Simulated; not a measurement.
# Li on a two-dimensional sheet of WSe₂ of the 1H type: a line through a two-coordinate scan

One line of a two-coordinate grid on Li on a two-dimensional sheet of WSe₂ of the 1H type (3 atoms of substrate and one adsorbate in a 1 × 1 cell): position of Li4 along the long diagonal of the hexagonal surface cell, from above Se2 is varied, at height of Li4 above the plane of Se2 = 1.89 Å.

Program: an electronic-structure code. Level of theory: DFT PBE+D3(BJ), scalar-relativistic, plane waves, PAW. These are calculated values, not measurements.

26 further runs of the same task are left out: 26 set aside as unsound or not needed. Runs told in other sessions of the task aren't counted.

## Step 1: Starting point

Symmetry: P3m1, No. 156, trigonal system. The conventional cell has a = 3.286 Å, b = 3.286 Å, c = 20.369 Å, α = 90.00°, β = 90.00°, γ = 120.00°. Around W (site symmetry 3m) lie 6 Se at 2.54 Å. Around Se (site symmetry 3m) lie 1 Li at 1.89 Å and 3 W at 2.54 Å. Around Se (site symmetry 3m) lie 3 W at 2.54 Å. Around Li (site symmetry 3m) lie 1 Se at 1.89 Å.

As a file:

```
W Se Li
1.0
     3.28575    0.00000    0.00000
    -1.64288    2.84555    0.00000
     0.00000    0.00000   20.36871
W Se Li
1 2 1
Direct
  0.00000 0.00000 0.27907
  0.33333 0.66667 0.36177
  0.33333 0.66667 0.19638
  0.33333 0.66667 0.45456
```

This is the geometry of the first run shown, built on a cell relaxed beforehand with the same method.

## Step 2: The scan

Atoms count from 1 in the order of the input.

Li is moved along a line over the surface and along the normal, above a rigid substrate.

First coordinate, position of Li4 along the long diagonal of the hexagonal surface cell, from above Se2: 9 values from 0.00 to 5.06 Å, periodic. Second coordinate, height of Li4 above the plane of Se2: 8 values from 1.15 to 4.23 Å.

Nothing else is relaxed. Points are written as (first, second).

## Step 3: The run at (0.00 Å, 1.89 Å)

The cell repeats along c, and a dipole correction in the vacuum removes the field between the copies.

Input file input.yaml:

```yaml
crystal:
  lattice:
    - [3.2857527971, 0.0, 0.0]
    - [-1.6428763986, 2.8455453929, 0.0]
    - [0.0, 0.0, 20.3687094464]
  atoms:
    - { symbol: W, position: [0.0, 0.0, 0.2790728955] }
    - { symbol: Se, position: [0.3333333333, 0.6666666667, 0.3617661426] }
    - { symbol: Se, position: [0.3333333333, 0.6666666667, 0.1963796484] }
    - { symbol: Li, position: [0.3333333333, 0.6666666667, 0.4545555265], spin: 1.0 }
basis:
  ecutwfc: 420
kpoints:
  mp_grid: { grid: [9, 9, 1] }
hamiltonian:
  xc: pbe
  pseudopotentials: { kind: paw, paw: { folder: soft_1 } }
  dispersion: d3bj
scf:
  occupations: { method: gaussian, width: 0.05 }
output:
  forces: true
  eigenvalues: true
  populations: true
magnetization:
  spin_polarized: true
efield:
  axis: 3
  dipole_correction: true
  ramp_width: 0.04
```

The run is started by

```
$ dft run input.yaml --threads 2 --pin off --max-ram 6144MiB --backend cpu --events-out ev --progress --plain --runs-dir out
```

The log of the run (excerpt; [...] marks lines left out):

```text
Warning: RAYON_NUM_THREADS=2 ignored (pool sized by the plan → 2); use --threads N
[...]
Pseudopotentials: kind: paw
Pseudopotential: W, paw, valence charge 14, recommended cutoff 420 eV (normal), <dir>
Pseudopotential: Se, paw, valence charge 16, recommended cutoff 420 eV (normal), <dir>
Pseudopotential: Li, paw, valence charge 3, recommended cutoff 420 eV (normal), <dir>
Functional definition: PBE
[...]
Crystal: 4 atoms, lattice volume = 190.443 Å³
Basis set: ecut = 420 eV, 3813 PW (Γ), exchange–correlation on 48×48×288 points (8 copies of the dense FFT grid, shifted against one another)
Bands: 30, of which v1, the nominal top of the filled ones, is band 25 counted from 1 (24 counted from 0)
Symmetry: 6 space group operations
k-points: 12 of 81 (time reversal used)
[...]
Starting moments: Σ|m| = 1 μB on 1 of 4 sites
[...]
SCF iter   1: F=—  HF=-21530.007144 eV  |F-HF|=—  |Δ(HF+E_count)|=         —  Δρ=3.46e-2 (↑3.42e-2 ↓3.46e-2)  dr2=1.83e0  dr2_m=1.84e0  M=0.249 μB ∫|m|=0.259 μB  β_m=0.30  ethr=3.10e-3  p=0.000 e·Å  D=5.50e-6 V/Å  ΔV_dip=-0.00 eV  dr2_dipole=2.31e-2  V_vac-E_F(+/−)=5.41/5.41 eV  ⟨swp⟩=8.8 [...]
spin-set hold released at iteration 8 (site moments contracting): the magnetisation degrees of freedom join the quasi-Newton model from the next iteration; the mixer history was flushed
[...]
density mixer auto → broyden: no gap read (density of states about μ 0.65 of a free-electron gas's, 14 screened modes)
[...]
WARN: the starting moments were not kept: the SCF closed with an absolute magnetisation of 1.8e-4 μB, where they sum to 1 μB in size (1 site). That is at most 0.1 of that sum. Measured as dr2_m measures the in/out step, that magnetisation stands 2.4e-9 eV from none, at or under the [...]
this state was not tested for a lower state beside it, because the mixer in use, unlike msr1, does not test its closes by its own steps (another_mixer; see scf.mixing.algorithm and scf.lower_state_search)
SCF converged after 19 iterations
Magnetization: 0.0002 μB (24.5001 up, 24.4999 down)
Absolute magnetization: 0.0002 μB (∫|ρ↑−ρ↓|, with the PAW one-centre terms)
Spin contamination: 0.0000 ħ² per cell (⟨S²⟩ above its minimum at these occupations)
Per-site moments (μB) at R_I (Å): [(4.894833299663447e-5, 1.0464641800232815), (-6.28395899934211e-7, 0.7796250001524454), (-6.512200600146348e-7, 1.0464641800232815), (8.502061667082134e-6, 0.7796250001524454)]
Free energy (F): -21530.312137 eV
[...]
E sigma→0 (E₀):  -21530.310727 eV
Entropy (-TS):   -0.002819 eV (-0.705 meV/atom)
Fermi energy:    2.191662 eV
Dipole field:    D = 0.002904 V/Å  (p = 0.003057 e·Å, saw-weighted, corrected)
Work function:   Φ+ = 3.9218 eV   Φ− = 3.9810 eV
Levels:          The Fermi level and band energies are counted from a zero that moves with the ramp; work functions are not
[...]
--- Forces (eV/Å), atoms counted from 1 ---
  atom   1  W      0.00000000     0.00000000    -0.72245318
  atom   2  Se    -0.00000000    -0.00000000    -4.24871322
  atom   3  Se    -0.00000000    -0.00000000    -0.03369824
  atom   4  Li     0.00000000     0.00000000     5.00486550
[...]
--- Band table (eV; the first three rows and the last of 24) ---
[...]
--- Löwdin populations: 4 sites ---
  site symbol       q [e]    m [muB]
     0      W     13.6744     0.0001
     1     Se     16.3224     0.0000
     2     Se     16.0605     0.0000
     3     Li      2.6522     0.0001
  spilling = 0.005929 (of n_electrons = 49.000000)
```

It took 11 s on 2 threads of AMD EPYC 7R43 (Zen 3), shared host; peak memory 0.52 GiB.

This gives work function 3.92 eV (top face), 3.98 eV (bottom face).

## Step 4: The run at (0.63 Å, 1.89 Å)

Edit input.yaml of step 3 so:

```diff
@@ -9,3 +9,3 @@
     - { symbol: Se, position: [0.3333333333, 0.6666666667, 0.1963796484] }
-    - { symbol: Li, position: [0.3333333333, 0.6666666667, 0.4545555265], spin: 1.0 }
+    - { symbol: Li, position: [0.4444444444, 0.5555555556, 0.4545555265], spin: 1.0 }
 basis:
```

The run is started by

```
$ dft run input.yaml --threads 2 --pin off --max-ram 6144MiB --backend cpu --events-out ev --progress --plain --runs-dir out
```

The log of the run (excerpt; [...] marks lines left out):

```text
Warning: RAYON_NUM_THREADS=2 ignored (pool sized by the plan → 2); use --threads N
[...]
Pseudopotentials: kind: paw
Pseudopotential: W, paw, valence charge 14, recommended cutoff 420 eV (normal), <dir>
Pseudopotential: Se, paw, valence charge 16, recommended cutoff 420 eV (normal), <dir>
Pseudopotential: Li, paw, valence charge 3, recommended cutoff 420 eV (normal), <dir>
Functional definition: PBE
[...]
Crystal: 4 atoms, lattice volume = 190.443 Å³
Basis set: ecut = 420 eV, 3813 PW (Γ), exchange–correlation on 48×48×288 points (8 copies of the dense FFT grid, shifted against one another)
Bands: 30, of which v1, the nominal top of the filled ones, is band 25 counted from 1 (24 counted from 0)
Symmetry: 2 space group operations
k-points: 25 of 81 (time reversal used)
[...]
Starting moments: Σ|m| = 1 μB on 1 of 4 sites
[...]
WARN: the starting moments were not kept: the SCF closed with an absolute magnetisation of 1.2e-5 μB, where they sum to 1 μB in size (1 site). That is at most 0.1 of that sum. Measured as dr2_m measures the in/out step, that magnetisation stands 8.9e-12 eV from none, at or under the [...]
Per-site moments (μB) at R_I (Å): [(-3.57376412614512e-6, 1.0464641799663583), (9.195698187945717e-8, 0.822103103612699), (5.869231296769698e-7, 1.0464641799663583), (8.7277107766288e-8, 0.822103103612699)]
Free energy (F): -21530.732584 eV
[...]
E sigma→0 (E₀):  -21530.732159 eV
Entropy (-TS):   -0.000850 eV (-0.212 meV/atom)
Fermi energy:    2.258446 eV
Dipole field:    D = 0.004311 V/Å  (p = 0.004537 e·Å, saw-weighted, corrected)
Work function:   Φ+ = 3.8623 eV   Φ− = 3.9502 eV
Levels:          The Fermi level and band energies are counted from a zero that moves with the ramp; work functions are not
[...]
--- Forces (eV/Å), atoms counted from 1 ---
  atom   1  W      0.11481780    -0.06629009    -0.71348513
  atom   2  Se    -0.99247247     0.57300425    -2.32115769
  atom   3  Se     0.00147549    -0.00085187    -0.04813326
  atom   4  Li     0.87617915    -0.50586227     3.08278258
[...]
--- Band table (eV; the first three rows and the last of 50) ---
[...]
--- Löwdin populations: 4 sites ---
  site symbol       q [e]    m [muB]
     0      W     13.6759    -0.0000
     1     Se     16.3264    -0.0000
     2     Se     16.0591     0.0000
     3     Li      2.6476     0.0000
  spilling = 0.005938 (of n_electrons = 49.000000)
```

Wall time 19 s (2 threads of AMD EPYC 7R43 (Zen 3), shared host); peak memory 0.61 GiB.

Read from this run: work function 3.86 eV (top face), 3.95 eV (bottom face).

## Step 5: Point (1.26 Å, 1.89 Å)

Edit input.yaml of step 4 so:

```diff
@@ -9,3 +9,3 @@
     - { symbol: Se, position: [0.3333333333, 0.6666666667, 0.1963796484] }
-    - { symbol: Li, position: [0.4444444444, 0.5555555556, 0.4545555265], spin: 1.0 }
+    - { symbol: Li, position: [0.5555555556, 0.4444444444, 0.4545555265], spin: 1.0 }
 basis:
```

The run is started by

```
$ dft run input.yaml --threads 2 --pin off --max-ram 6144MiB --backend cpu --events-out ev --progress --plain --runs-dir out
```

The log of the run (excerpt; [...] marks lines left out):

```text
Warning: RAYON_NUM_THREADS=2 ignored (pool sized by the plan → 2); use --threads N
[...]
Pseudopotentials: kind: paw
Pseudopotential: W, paw, valence charge 14, recommended cutoff 420 eV (normal), <dir>
Pseudopotential: Se, paw, valence charge 16, recommended cutoff 420 eV (normal), <dir>
Pseudopotential: Li, paw, valence charge 3, recommended cutoff 420 eV (normal), <dir>
Functional definition: PBE
[...]
Crystal: 4 atoms, lattice volume = 190.443 Å³
Basis set: ecut = 420 eV, 3813 PW (Γ), exchange–correlation on 48×48×288 points (8 copies of the dense FFT grid, shifted against one another)
Bands: 30, of which v1, the nominal top of the filled ones, is band 25 counted from 1 (24 counted from 0)
Symmetry: 2 space group operations
k-points: 25 of 81 (time reversal used)
[...]
Starting moments: Σ|m| = 1 μB on 1 of 4 sites
[...]
WARN: the starting moments were not kept: the SCF closed with an absolute magnetisation of 1.2e-5 μB, where they sum to 1 μB in size (1 site). That is at most 0.1 of that sum. Measured as dr2_m measures the in/out step, that magnetisation stands 1.0e-11 eV from none, at or under the [...]
Per-site moments (μB) at R_I (Å): [(-4.001780705290994e-6, 1.0464641799663583), (2.9325004077002124e-7, 0.9380664313018374), (8.183072407928493e-7, 1.0464641799663583), (1.6119386509879765e-8, 0.9380664313018374)]
Free energy (F): -21531.215655 eV
[...]
E sigma→0 (E₀):  -21531.215245 eV
Entropy (-TS):   -0.000821 eV (-0.205 meV/atom)
Fermi energy:    2.304038 eV
Dipole field:    D = 0.004288 V/Å  (p = 0.004513 e·Å, saw-weighted, corrected)
Work function:   Φ+ = 3.8671 eV   Φ− = 3.9545 eV
Levels:          The Fermi level and band energies are counted from a zero that moves with the ramp; work functions are not
[...]
--- Forces (eV/Å), atoms counted from 1 ---
  atom   1  W      0.07963199    -0.04597555    -0.79064689
  atom   2  Se    -0.44718461     0.25818216     0.09335844
  atom   3  Se     0.01552265    -0.00896200    -0.09586763
  atom   4  Li     0.35202955    -0.20324435     0.79315742
[...]
--- Band table (eV; the first three rows and the last of 50) ---
[...]
--- Löwdin populations: 4 sites ---
  site symbol       q [e]    m [muB]
     0      W     13.6739    -0.0000
     1     Se     16.3344     0.0000
     2     Se     16.0556     0.0000
     3     Li      2.6497     0.0000
  spilling = 0.005844 (of n_electrons = 49.000000)
```

Run time: 19 s. Hardware: 2 threads of AMD EPYC 7R43 (Zen 3), shared host; peak memory 0.6 GiB.

Read from this run: work function 3.87 eV (top face), 3.95 eV (bottom face).

## Step 6: Point (2.53 Å, 1.89 Å)

Edit input.yaml of step 5 so:

```diff
@@ -9,3 +9,3 @@
     - { symbol: Se, position: [0.3333333333, 0.6666666667, 0.1963796484] }
-    - { symbol: Li, position: [0.5555555556, 0.4444444444, 0.4545555265], spin: 1.0 }
+    - { symbol: Li, position: [0.7777777778, 0.2222222222, 0.4545555265], spin: 1.0 }
 basis:
```

The run is started by

```
$ dft run input.yaml --threads 2 --pin off --max-ram 6144MiB --backend cpu --events-out ev --progress --plain --runs-dir out
```

The log of the run (excerpt; [...] marks lines left out):

```text
[...]
WARN: the starting moments were not kept: the SCF closed with an absolute magnetisation of 8.0e-5 μB, where they sum to 1 μB in size (1 site). That is at most 0.1 of that sum. Measured as dr2_m measures the in/out step, that magnetisation stands 4.5e-10 eV from none, at or under the [...]
SCF converged after 19 iterations
Magnetization: 0.0001 μB (24.5000 up, 24.5000 down)
Absolute magnetization: 0.0001 μB (∫|ρ↑−ρ↓|, with the PAW one-centre terms)
Spin contamination: 0.0000 ħ² per cell (⟨S²⟩ above its minimum at these occupations)
Per-site moments (μB) at R_I (Å): [(1.6078491363903325e-5, 1.0464641799663583), (-3.7951785420047454e-7, 1.0411934237534621), (-4.355066024866904e-7, 1.0464641799663583), (1.071356586860168e-5, 1.0411934237534621)]
Free energy (F): -21531.300587 eV
[...]
E sigma→0 (E₀):  -21531.299376 eV
Entropy (-TS):   -0.002422 eV (-0.605 meV/atom)
Fermi energy:    2.338151 eV
Dipole field:    D = 0.004458 V/Å  (p = 0.004692 e·Å, saw-weighted, corrected)
Work function:   Φ+ = 3.8423 eV   Φ− = 3.9331 eV
Levels:          The Fermi level and band energies are counted from a zero that moves with the ramp; work functions are not
[...]
--- Forces (eV/Å), atoms counted from 1 ---
  atom   1  W      0.01215112    -0.00701545    -0.78772486
  atom   2  Se     0.00847459    -0.00489281     0.52854563
  atom   3  Se    -0.03675077     0.02121806    -0.11715343
  atom   4  Li     0.01612404    -0.00930922     0.37633886
[...]
--- Band table (eV; the first three rows and the last of 50) ---
[...]
--- Löwdin populations: 4 sites ---
  site symbol       q [e]    m [muB]
     0      W     13.6734     0.0000
     1     Se     16.3349     0.0000
     2     Se     16.0554    -0.0000
     3     Li      2.6453     0.0000
  spilling = 0.005937 (of n_electrons = 49.000000)
```

Run time: 22 s. Hardware: 2 threads of AMD EPYC 7R43 (Zen 3), shared host; peak memory 0.6 GiB.

From the log: work function 3.84 eV (top face), 3.93 eV (bottom face).

## Step 7: The run at (3.16 Å, 1.89 Å)

Edit input.yaml of step 6 so:

```diff
@@ -9,3 +9,3 @@
     - { symbol: Se, position: [0.3333333333, 0.6666666667, 0.1963796484] }
-    - { symbol: Li, position: [0.7777777778, 0.2222222222, 0.4545555265], spin: 1.0 }
+    - { symbol: Li, position: [0.8888888889, 0.1111111111, 0.4545555265], spin: 1.0 }
 basis:
```

The run is started by

```
$ dft run input.yaml --threads 2 --pin off --max-ram 6144MiB --backend cpu --events-out ev --progress --plain --runs-dir out
```

The log of the run (excerpt; [...] marks lines left out):

```text
[...]
WARN: the starting moments were not kept: the SCF closed with an absolute magnetisation of 1.9e-5 μB, where they sum to 1 μB in size (1 site). That is at most 0.1 of that sum. Measured as dr2_m measures the in/out step, that magnetisation stands 2.6e-11 eV from none, at or under the [...]
SCF converged after 18 iterations
Magnetization: 0.0000 μB (24.5000 up, 24.5000 down)
Absolute magnetization: 0.0000 μB (∫|ρ↑−ρ↓|, with the PAW one-centre terms)
Spin contamination: 0.0000 ħ² per cell (⟨S²⟩ above its minimum at these occupations)
Per-site moments (μB) at R_I (Å): [(5.829568580628509e-6, 1.0464641799663583), (-3.4208905594977193e-7, 1.041193423782868), (-8.844501537862569e-7, 1.0464641799663583), (1.4540860317920798e-6, 1.041193423782868)]
Free energy (F): -21531.348639 eV
[...]
E sigma→0 (E₀):  -21531.347851 eV
Entropy (-TS):   -0.001577 eV (-0.394 meV/atom)
Fermi energy:    2.389625 eV
Dipole field:    D = 0.004605 V/Å  (p = 0.004847 e·Å, saw-weighted, corrected)
Work function:   Φ+ = 3.7865 eV   Φ− = 3.8804 eV
Levels:          The Fermi level and band energies are counted from a zero that moves with the ramp; work functions are not
[...]
--- Forces (eV/Å), atoms counted from 1 ---
  atom   1  W      0.06668378    -0.03849990    -0.68031451
  atom   2  Se    -0.13300832     0.07679239     0.54653190
  atom   3  Se    -0.03752258     0.02166367    -0.13145011
  atom   4  Li     0.10384425    -0.05995451     0.26522965
[...]
--- Band table (eV; the first three rows and the last of 50) ---
[...]
--- Löwdin populations: 4 sites ---
  site symbol       q [e]    m [muB]
     0      W     13.6783     0.0000
     1     Se     16.3311     0.0000
     2     Se     16.0566    -0.0000
     3     Li      2.6372     0.0000
  spilling = 0.006059 (of n_electrons = 49.000000)
```

It took 26 s on 2 threads of AMD EPYC 7R43 (Zen 3), shared host; peak memory 0.59 GiB.

From the log: work function 3.79 eV (top face), 3.88 eV (bottom face).

## Step 8: Point (3.79 Å, 1.89 Å)

Edit input.yaml of step 7 so:

```diff
@@ -9,3 +9,3 @@
     - { symbol: Se, position: [0.3333333333, 0.6666666667, 0.1963796484] }
-    - { symbol: Li, position: [0.8888888889, 0.1111111111, 0.4545555265], spin: 1.0 }
+    - { symbol: Li, position: [1.0, 0.0, 0.4545555265], spin: 1.0 }
 basis:
@@ -24,2 +24,6 @@
   populations: true
+  write_density: true
+  write_potential: true
+  elf: true
+  volumetric_format: npy
 magnetization:
```

The run is started by

```
$ dft run input.yaml --threads 2 --pin off --max-ram 6144MiB --backend cpu --events-out ev --progress --plain --runs-dir out
```

The log of the run (excerpt; [...] marks lines left out):

```text
[...]
WARN: the starting moments were not kept: the SCF closed with an absolute magnetisation of 1.6e-5 μB, where they sum to 1 μB in size (1 site). That is at most 0.1 of that sum. Measured as dr2_m measures the in/out step, that magnetisation stands 1.9e-11 eV from none, at or under the [...]
WARN: The output density's exchange-correlation potential varies sharply where the density is thin. Do not read a vacuum level from v_tot or v_xc, or from such a field of the output density. On a cell that repeats whose density bears no net charge and no dipole along the vacuum's axis use [...]
this state was not tested for a lower state beside it, because the mixer in use, unlike msr1, does not test its closes by its own steps (another_mixer; see scf.mixing.algorithm and scf.lower_state_search)
SCF converged after 19 iterations
Magnetization: 0.0000 μB (24.5000 up, 24.5000 down)
Absolute magnetization: 0.0000 μB (∫|ρ↑−ρ↓|, with the PAW one-centre terms)
Spin contamination: 0.0000 ħ² per cell (⟨S²⟩ above its minimum at these occupations)
Per-site moments (μB) at R_I (Å): [(1.2327000889176998e-6, 1.0464641800232815), (9.708692982091802e-7, 1.046464180023282), (8.67481225233342e-8, 1.0464641800232815), (3.6557485936410155e-6, 1.104608749713771)]
Free energy (F): -21531.402787 eV
[...]
E sigma→0 (E₀):  -21531.401757 eV
Entropy (-TS):   -0.002060 eV (-0.515 meV/atom)
Fermi energy:    2.425187 eV
Dipole field:    D = 0.003926 V/Å  (p = 0.004132 e·Å, saw-weighted, corrected)
Work function:   Φ+ = 3.7683 eV   Φ− = 3.8483 eV
Levels:          The Fermi level and band energies are counted from a zero that moves with the ramp; work functions are not
[...]
--- Forces (eV/Å), atoms counted from 1 ---
  atom   1  W      0.00000000     0.00000000    -0.66507847
  atom   2  Se     0.00000000     0.00000000     0.76997367
  atom   3  Se    -0.00000000    -0.00000000    -0.14647270
  atom   4  Li    -0.00000000    -0.00000000     0.04157714
[...]
--- Band table (eV; the first three rows and the last of 24) ---
[...]
--- Löwdin populations: 4 sites ---
  site symbol       q [e]    m [muB]
     0      W     13.6809     0.0000
     1     Se     16.3313     0.0000
     2     Se     16.0560     0.0000
     3     Li      2.6372     0.0000
  spilling = 0.006012 (of n_electrons = 49.000000)
```

Wall time 14 s (2 threads of AMD EPYC 7R43 (Zen 3), shared host); peak memory 0.53 GiB.

From the log: work function 3.77 eV (top face), 3.85 eV (bottom face).

Per atom:

```
atom  Löwdin electrons
  W1             13.68
 Se2             16.33
 Se3             16.06
 Li4              2.64
```

The Löwdin counts miss 0.29 of the 49 electrons, which the atomic orbitals do not span, so they are no charges.

Density in a lattice plane of the grid's cell (edges 3.29 and 20.37 Å, at 1.000 of the third edge), which holds W and Li.

Values in e/Å³, 12 rows by 6 columns:
```
0.00 0.00 0.00 0.00 0.00 0.00
0.00 0.00 0.00 0.00 0.00 0.00
0.00 0.00 0.00 0.00 0.00 0.00
0.00 0.00 0.00 0.00 0.00 0.00
0.00 0.00 0.00 0.00 0.00 0.00
0.03 0.03 0.03 0.03 0.03 0.03
0.10 0.08 0.12 0.15 0.12 0.08
0.45 0.36 0.38 0.44 0.39 0.36
3.85 1.65 0.37 0.28 0.37 1.65
0.06 0.09 0.22 0.32 0.22 0.09
0.00 0.00 0.00 0.00 0.00 0.00
0.00 0.00 0.00 0.00 0.00 0.00
```
Columns run along the first of these edges and rows up along the second, over one cell in 6 and 12 even steps from the bottom left corner. Atoms in the plane (fractional): W at (0.00, 0.28), Li at (1.00, 0.45).

ELF in the same plane.

Ten even steps from '0' (0.00) to '9' (0.96):
```
000000
000000
000000
000000
000000
000000
000000
111111
455555
005750
921312
015751
236763
662426
742424
237773
015751
000100
000000
000000
```
Columns run along the first of these edges and rows up along the second, over one cell in 6 and 20 even steps from the bottom left corner. Atoms in the plane (fractional): W at (0.00, 0.28), Li at (1.00, 0.45).

Both are smooth fields of the valence electrons: close to the nuclei they are not physical.

Outside the cores ELF peaks at 0.90 beside Se, off the lines to its neighbours, 1.0 Å from Se; 0.83 in the shell around Se, 0.8 Å from Se; 0.79 on the Se–W line, 1.0 Å from Se.

[end of part 1 of 2]
